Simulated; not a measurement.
Consider an atomisation energy of ClHOSi, SMILES O[Si]Cl (unnamed code's Python interface).

`tae.py`
```python
"""Energy to split ClHOSi into its atoms."""

from collections import Counter

import dft as az

BASIS_SET = "def2-SVP"
LEVEL = "ccsd_t"


def energy_of(molecule, charge=0, unpaired=0):
    calc = (
        molecule.calculation()
        .basis(gaussian=BASIS_SET)
        .correlation(LEVEL)
    )
    if charge:
        calc = calc.charge(charge)
    if unpaired:
        calc = calc.spin("collinear", total=unpaired)
    return calc.run().report["free_energy_ev"]

geometry_ang = [
    ("O", (-0.9172, 0.413, -0.2942)),
    ("Si", (-0.4125, -0.7831, 0.6489)),
    ("Cl", (1.5892, -0.6682, 0.3961)),
    ("H", (-0.204, 0.9781, -0.7711)),
]
clhosi = az.Crystal.molecule()
for symbol, xyz in geometry_ang:
    clhosi = clhosi.atom(symbol, xyz)

# unpaired electrons of the ground-state atoms
unpaired = {"O": 2, "Si": 2, "Cl": 1, "H": 1}
counts = Counter(site.symbol for site in clhosi.cartesian_sites)
atom_energy = {s: energy_of(az.Crystal.molecule().atom(s, (0, 0, 0)), 0, unpaired[s]) for s in counts}
whole = energy_of(clhosi, 0, 0)
for s, e in atom_energy.items():
    print(f"{s:2s} x{counts[s]}  {e:14.5f} eV")
print(f"ClHOSi: {whole:.5f} eV")
split = sum(counts[s] * e for s, e in atom_energy.items()) - whole
print(f"atomisation energy (no zero-point term): {split:.3f} eV, {split / sum(counts.values()):.3f} eV an atom")
```

What does it cost to take this molecule apart into atoms?

12.821 eV from the electronic energies, without the zero-point term.

The run itself:

```console
$ python tae.py
O  x1     -2036.43128 eV
Si x1     -7859.07178 eV
Cl x1    -12502.16241 eV
H  x1       -13.58606 eV
ClHOSi: -22424.07257 eV
atomisation energy (no zero-point term): 12.821 eV, 3.205 eV an atom
```

Total energies depend on the basis set; only differences at equal settings carry meaning. The geometry is a force-field or estimated start, not a minimum of this method, and the basis set is short of its limit. All parts are taken at fixed geometry, without zero-point energy. In double-zeta sets correlated atomisation energies come out some 10 to 15 % low. Run time: 2.1 s on 1 thread of Arm Neoverse V1 (shared host), peak memory 0.17 GiB.
